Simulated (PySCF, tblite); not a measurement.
# C3H7Al2Cl3O: geometry, infrared bands and NMR shifts

What infrared bands and NMR shifts should C3H7Al2Cl3O (`O=CC[CH2][Al-]1([Cl])[Cl+][AlH2-][Cl+]1`) show?

The runs use tblite 0.8.0 and PySCF 2.14.0, with density-fitted response routines of our own; the level of theory stands in each step. All values are computed, except where a source is named. Atoms count from 0, in the outputs and in this text.

### 1 The starting structure

16 atoms, charge 0, multiplicity 1; geometry from: force field or distance geometry start.

Bonds of the start (Å): O0–C1 1.22, C1–C2 1.53, C2–C3 1.50, C3–Al4 1.97, Al4–Cl5 2.21, Al4–Cl6 2.21, Cl6–Al7 2.21, Al7–Cl8 2.22, Cl8–Al4 2.22, C1–H9 1.07, C2–H10 1.09, C2–H11 1.11, C3–H12 1.10, C3–H13 1.11, Al7–H14 1.60, Al7–H15 1.59.

### 2 Relaxing the molecule with GFN2-xTB

The job: settings as JSON, then the geometry in Å.

```
{"job": {"kind": "relax", "xc": "GFN2-xTB", "basis": "xTB"}, "charge": 0, "multiplicity": 1}
O     -3.602300     0.079100     0.495000
C     -2.825700     0.286800    -0.427100
C     -1.605100    -0.629800    -0.424500
C     -0.714400    -0.034400     0.620500
Al     0.987200    -0.993700     0.903200
Cl     0.783500    -3.101900     1.527200
Cl     2.257200     0.209800     2.253300
Al     3.070700     1.198000     0.453100
Cl     2.527600    -0.647900    -0.657000
H     -2.967000     1.049500    -1.165300
H     -1.935900    -1.648800    -0.212700
H     -1.153800    -0.565700    -1.434300
H     -0.474500     1.025800     0.422700
H     -1.274500    -0.057800     1.577200
H      2.280500     2.493300    -0.039000
H      4.638900     1.346800     0.631300
```

On the command line:

```
> OMP_NUM_THREADS=1 python probes_run.py task.json out
```

The driver reads the jobs from task.json and runs them one after another.

The log of the run:

```text
step      E/eV     max force
  0    -817.75928    3.515
  1    -818.04090    3.058
  2    -818.20738    1.896
  3    -818.27977    0.585
  4    -818.30165    0.424
  5    -818.31734    0.368
  6    -818.33711    0.369
  7    -818.34848    0.259
  8    -818.35843    0.226
  9    -818.37018    0.328
 10    -818.38193    0.348
 11    -818.38977    0.213
 12    -818.39440    0.175
 13    -818.39832    0.184
 14    -818.40309    0.249
 15    -818.40837    0.224
 16    -818.41342    0.167
 17    -818.41835    0.197
 18    -818.42364    0.264
 19    -818.42904    0.260
 20    -818.43388    0.199
 21    -818.43765    0.156
 22    -818.44026    0.131
 23    -818.44201    0.118
 24    -818.44340    0.088
 25    -818.44482    0.119
 26    -818.44637    0.139
 27    -818.44796    0.108
 28    -818.44951    0.096
 29    -818.45121    0.108
 30    -818.45332    0.183
 31    -818.45573    0.202
 32    -818.45801    0.142
 33    -818.45986    0.098
 34    -818.46138    0.113
 35    -818.46297    0.162
 36    -818.46467    0.148
 37    -818.46615    0.097
 38    -818.46740    0.115
 39    -818.46828    0.166
 40    -818.46994    0.216
 41    -818.47131    0.154
 42    -818.47275    0.067
 43    -818.47333    0.107
 44    -818.47466    0.179
 45    -818.47594    0.193
 46    -818.47770    0.117
 47    -818.47885    0.104
 48    -818.47980    0.100
 49    -818.48040    0.113
 50    -818.48154    0.160
 51    -818.48229    0.137
 52    -818.48347    0.072
 53    -818.48380    0.059
 54    -818.48433    0.038
 55    -818.48453    0.037
 56    -818.48476    0.041
 57    -818.48494    0.042
 58    -818.48516    0.037
 59    -818.48543    0.043
 60    -818.48579    0.055
 61    -818.48620    0.058
 62    -818.48664    0.048
 63    -818.48710    0.050
 64    -818.48759    0.056
 65    -818.48808    0.053
 66    -818.48843    0.070
 67    -818.48858    0.069
 68    -818.48867    0.115
 69    -818.48883    0.034
 70    -818.48893    0.016
 71    -818.48903    0.020
 72    -818.48906    0.017
 73    -818.48910    0.013
 74    -818.48914    0.015
 75    -818.48919    0.018
 76    -818.48924    0.022
 77    -818.48930    0.024
 78    -818.48934    0.016
 79    -818.48936    0.013
 80    -818.48939    0.012
 81    -818.48941    0.018
 82    -818.48946    0.025
 83    -818.48952    0.027
 84    -818.48959    0.019
 85    -818.48966    0.020
 86    -818.48970    0.026
 87    -818.48974    0.025
 88    -818.48978    0.022
 89    -818.48982    0.018
 90    -818.48986    0.018
 91    -818.48990    0.021
 92    -818.48997    0.025
 93    -818.49006    0.029
 94    -818.49016    0.020
 95    -818.49025    0.022
 96    -818.49033    0.025
 97    -818.49043    0.036
 98    -818.49057    0.044
 99    -818.49071    0.036
100    -818.49082    0.023
101    -818.49090    0.019
102    -818.49096    0.027
103    -818.49103    0.032
104    -818.49110    0.031
105    -818.49117    0.023
106    -818.49122    0.018
107    -818.49127    0.013
108    -818.49131    0.011
109    -818.49134    0.011
110    -818.49136    0.014
111    -818.49140    0.016
112    -818.49143    0.014
113    -818.49147    0.014
114    -818.49150    0.011
115    -818.49152    0.011
116    -818.49153    0.008
```

The steps of the relaxation: (not every step is listed)

```
step  energy from step 0 (eV)  largest force (eV/Å)
   0                   0.0000                3.5152
   1                  -0.2816                3.0577
   2                  -0.4481                1.8955
   3                  -0.5205                0.5853
   4                  -0.5424                0.4235
   5                  -0.5581                0.3682
   6                  -0.5778                0.3690
   7                  -0.5892                0.2586
   8                  -0.5992                0.2259
  18                  -0.6644                0.2643
  28                  -0.6902                0.0956
  38                  -0.7081                0.1152
  48                  -0.7205                0.1002
  58                  -0.7259                0.0367
  68                  -0.7294                0.1153
  78                  -0.7301                0.0158
  88                  -0.7305                0.0222
  98                  -0.7313                0.0438
 108                  -0.7320                0.0106
 111                  -0.7321                0.0158
 112                  -0.7322                0.0144
 113                  -0.7322                0.0137
 114                  -0.7322                0.0107
 115                  -0.7322                0.0110
 116                  -0.7323                0.0081
```

Close pairs (by a distance rule), those that changed most:

```
   bond  before (Å)  after (Å)  change (Å)
Al4–Cl5       2.208      2.020      -0.188
Al7–H14       1.595      1.543      -0.052
Al7–Cl8       2.221      2.171      -0.051
  C2–C3       1.497      1.545      +0.048
Al4–Cl8       2.220      2.267      +0.047
Al7–H15       1.585      1.541      -0.045
  C1–H9       1.071      1.110      +0.039
Cl6–Al7       2.209      2.180      -0.028
```

The end geometry stands in the next job.

### 3 Infrared spectrum with GFN2-xTB

The job: settings as JSON, then the geometry in Å.

```
{"job": {"kind": "ir", "xc": "GFN2-xTB", "basis": "xTB"}, "charge": 0, "multiplicity": 1}
O     -4.057072    -0.247564    -0.248475
C     -2.945380     0.137349    -0.475837
C     -1.687235    -0.660112    -0.298460
C     -0.759725     0.059971     0.705662
Al     0.945741    -0.952726     0.963106
Cl     1.236823    -2.915819     1.338397
Cl     2.240151     0.349505     2.234258
Al     3.224965     1.149050     0.460803
Cl     2.215904    -0.303093    -0.798403
H     -2.758832     1.176083    -0.818299
H     -1.933821    -1.663304     0.054248
H     -1.189170    -0.745288    -1.268391
H     -0.570337     1.078029     0.333618
H     -1.327232     0.196393     1.635206
H      2.632401     2.543191     0.168306
H      4.725220     0.807282     0.537815
```

The log of the run:

```text
mode    cm-1     km/mol
  1      19.6      1.91
  2      27.7      3.60
  3      49.3      2.05
  4      52.5      3.81
  5      57.0      1.68
  6      91.1      1.32
  7     112.6      4.50
  8     143.0      1.29
  9     168.4      4.47
 10     199.5      6.47
 11     217.0      2.69
 12     268.3      9.46
 13     323.3     63.30
 14     351.4     36.63
 15     384.0     15.72
 16     386.2      5.79
 17     416.0     32.04
 18     484.9     21.89
 19     529.8     41.34
 20     577.9    121.07
 21     615.8    418.30
 22     677.0    128.34
 23     755.4    401.10
 24     819.4      6.06
 25     914.4      2.17
 26    1006.1     48.34
 27    1027.9      2.84
 28    1119.6     65.04
 29    1164.0     29.38
 30    1228.8      2.80
 31    1282.1      0.66
 32    1383.0     22.36
 33    1447.3      1.68
 34    1451.9     10.43
 35    1791.3    445.71
 36    1796.3    110.92
 37    1816.8    290.40
 38    2744.3    109.51
 39    2869.1     39.70
 40    2907.6     11.58
 41    2945.4     17.53
 42    2987.8     23.24
```

The strongest bands and the atoms that carry them (share of the mass-weighted mode):

```
cm⁻¹  km/mol                                  atoms
 578   121.1  H13 26 %, H12 18 %, H14 15 %, C3 15 %
 616   418.3           H14 31 %, H15 28 %, H13 11 %
 677   128.3            Al4 48 %, C3 26 %, Cl5 10 %
 755   401.1                     H14 48 %, H15 46 %
1791   445.7                       C1 59 %, O0 38 %
1796   110.9                     H14 77 %, H15 20 %
1817   290.4                     H15 77 %, H14 19 %
2744   109.5                                H9 94 %
```

### 4 NMR shieldings: PBE0/pcSseg-1

Same as in step 3 but for these lines:

```diff
@@ -1,2 +1,2 @@
-{"job": {"kind": "ir", "xc": "GFN2-xTB", "basis": "xTB"}, "charge": 0, "multiplicity": 1}
+{"job": {"kind": "nmr", "xc": "PBE0", "basis": "pcSseg-1"}, "charge": 0, "multiplicity": 1}
 O     -4.057072    -0.247564    -0.248475
```

Method: GIAO PBE0/pcSseg-1 NMR shielding, non-relativistic, gas phase.

The log of the run:

```text
coarse grid: 16808 points
cycle   1  E = -2058.2209792683  dE =  1.072e+00  |g| = 8.208e-01  |ddm| = 3.744e+00
cycle   2  E = -2057.8675976455  dE =  3.534e-01  |g| = 1.582e+00  |ddm| = 2.296e+00
cycle   3  E = -2058.3589241664  dE = -4.913e-01  |g| = 2.004e-01  |ddm| = 1.722e+00
cycle   4  E = -2058.3673194846  dE = -8.395e-03  |g| = 6.769e-02  |ddm| = 2.263e-01
cycle   5  E = -2058.3683273720  dE = -1.008e-03  |g| = 1.458e-02  |ddm| = 6.494e-02
cycle   6  E = -2058.3683693654  dE = -4.199e-05  |g| = 4.653e-03  |ddm| = 1.556e-02
cycle   7  E = -2058.3683739240  dE = -4.559e-06  |g| = 1.372e-03  |ddm| = 5.678e-03
final grid: 141456 points
cycle   8  E = -2058.4268151499  dE = -2.667e-05  |g| = 1.226e-02  |ddm| = 2.216e-02
cycle   9  E = -2058.4267425708  dE =  7.258e-05  |g| = 2.285e-02  |ddm| = 2.321e-02
cycle  10  E = -2058.4268418422  dE = -9.927e-05  |g| = 2.190e-03  |ddm| = 1.652e-02
cycle  11  E = -2058.4268426555  dE = -8.133e-07  |g| = 4.498e-04  |ddm| = 2.014e-03
cycle  12  E = -2058.4268427040  dE = -4.850e-08  |g| = 8.020e-05  |ddm| = 4.571e-04
cycle  13  E = -2058.4268427054  dE = -1.387e-09  |g| = 2.382e-05  |ddm| = 9.281e-05
cycle  14  E = -2058.4268427055  dE = -1.355e-10  |g| = 6.732e-06  |ddm| = 2.789e-05
converged SCF energy = -2058.4268427055

GIAO shielding tensors (ppm)
atom      isotropic    diamagn.    paramagn.     s11        s22        s33       span
  0 O     -353.581     391.239    -744.820   -955.102   -442.750    337.108   1292.210
  1 C      -17.899     248.722    -266.621   -115.417    -22.326     84.045    199.462
  2 C      148.016     250.668    -102.652    129.541    137.175    177.332     47.791
  3 C      174.191     254.582     -80.390    166.167    172.081    184.326     18.158
  4 Al     429.192     795.976    -366.784    362.223    374.521    550.832    188.609
  5 Cl     941.588    1148.691    -207.104    860.716    935.710   1028.338    167.622
  6 Cl     892.218    1150.346    -258.128    796.582    880.524    999.548    202.965
  7 Al     416.282     795.374    -379.092    362.231    379.681    506.934    144.703
  8 Cl     898.371    1152.561    -254.190    803.487    882.896   1008.728    205.241
  9 H       21.982      27.972      -5.991     19.494     20.283     26.168      6.674
 10 H       29.708      31.123      -1.415     24.860     30.144     34.120      9.260
 11 H       29.725      32.133      -2.408     25.835     29.588     33.754      7.919
 12 H       30.755      34.326      -3.571     26.626     30.254     35.386      8.760
 13 H       31.172      32.174      -1.002     26.355     29.929     37.231     10.876
 14 H       27.198      29.280      -2.082     23.861     24.531     33.202      9.341
 15 H       27.187      27.700      -0.513     23.759     23.966     33.836     10.077
```

It took 87 s on 1 thread of Arm Neoverse N1, shared host; peak memory 1.1 GiB.

Shifts follow as δ = σ(reference) − σ, with reference shieldings (ppm) from runs at the same level and on the same kind of geometry: 1H TMS 31.72, 13C TMS 186.9, 17O H2O 336.1, 27Al AlH4- 490.0, 35Cl HCl 950. The references are single molecules in the gas phase, so shifts against H2O, NH3, PH3, H3PO4 or CFCl3 are not on the usual liquid scales and can be off by tens of ppm. Shifts against hydride references such as AlH4− lie on their own scale. Atoms listed in one row are averaged.

```
   atoms                                                    environment  σ (ppm)  δ (ppm)
      C1                                       aldehyde carbonyl carbon    -17.9    204.8
      C2                                        sp3 CH2 α to a carbonyl    148.0     38.9
      C3                                           sp3 CH2 bonded to Al    174.2     12.7
      H9                        hydrogen on an aldehyde carbonyl carbon    21.98     9.74
     H15  hydrogen on an aluminium bonded to 2 Cl, in a 4-membered ring    27.19     4.53
     H14  hydrogen on an aluminium bonded to 2 Cl, in a 4-membered ring    27.20     4.52
H10, H11                         hydrogen on an sp3 CH2 α to a carbonyl    29.72     2.00
H12, H13                            hydrogen on an sp3 CH2 bonded to Al    30.96     0.75
      O0                                                aldehyde oxygen   -353.6    689.7
     Al7            aluminium bonded to 2 Cl, 2 H, in a 4-membered ring    416.3     73.7
     Al4              aluminium bonded to C, 3 Cl, in a 4-membered ring    429.2     60.8
Cl6, Cl8                  chlorine bonded to 2 Al, in a 4-membered ring      895       54
     Cl5                                          chlorine bonded to Al      942        8
```

Charges from the same density, by scheme (e):

```
   atoms  Mulliken    IAO  Hirshfeld  ESP fit
      O0     -0.34  -0.38      -0.23    -0.42
      C1      0.24   0.27       0.14     0.30
      C2     -0.27  -0.30      -0.08     0.09
      C3     -0.63  -0.61      -0.21    -0.14
     Al4      1.01   0.88       0.42     0.45
     Cl5     -0.30  -0.31      -0.18    -0.21
Cl6, Cl8     -0.34  -0.23      -0.03    -0.18
     Al7      0.69   0.65       0.35     0.74
```

Mayer bond orders: O0–C1 2.04, C1–C2 0.99, C2–C3 1.00, C3–Al4 0.85, Al4–Cl5 1.10, Al4–Cl6 0.53, Cl6–Al7 0.55, Al7–Cl8 0.56, Cl8–Al4 0.49.

### 5 Summary of results

| quantity | value |
| --- | --- |
| strongest single infrared mode (GFN2-xTB) | 1791 cm⁻¹, 446 km/mol |
| zero-point energy (GFN2-xTB) | 56.6 kcal/mol |
| 13C shifts against TMS (PBE0/pcSseg-1) | 204.8, 38.9, 12.7 ppm |
| 1H shifts against TMS (PBE0/pcSseg-1, means over atoms taken as alike) | 9.74, 4.53, 4.52, 2.00, 0.75 ppm |
| 17O shifts against H2O (PBE0/pcSseg-1) | 689.7 ppm |
| 27Al shifts against AlH4- (PBE0/pcSseg-1) | 73.7, 60.8 ppm |
| 35Cl shifts against HCl (PBE0/pcSseg-1, means over atoms taken as alike) | 54, 8 ppm |

What this shows: Relaxing lowered the energy by 0.732 eV in 116 steps; the close pair that moved most is Al4–Cl5, from 2.208 to 2.020 Å. No mode is imaginary among the 42: a minimum at this level. The strongest single mode, at 1791 cm⁻¹, moves mainly C1 and O0. GFN2-xTB is a fitted tight-binding method: band positions and strengths are rough. Its intensities can rank the bands wrongly. The most deshielded carbon is C1 (aldehyde carbonyl carbon), at 204.8 ppm: the double bond to the heteroatom, with no lone-pair donor beside it, deshields it most. H9 (hydrogen on an aldehyde carbonyl carbon) lies farthest downfield among hydrogen, at 9.74 ppm; the formyl region, downfield of aromatic protons. At PBE0/pcSseg-1: Shielding is most anisotropic at O0 (span 1292 ppm, paramagnetic term -745 ppm).
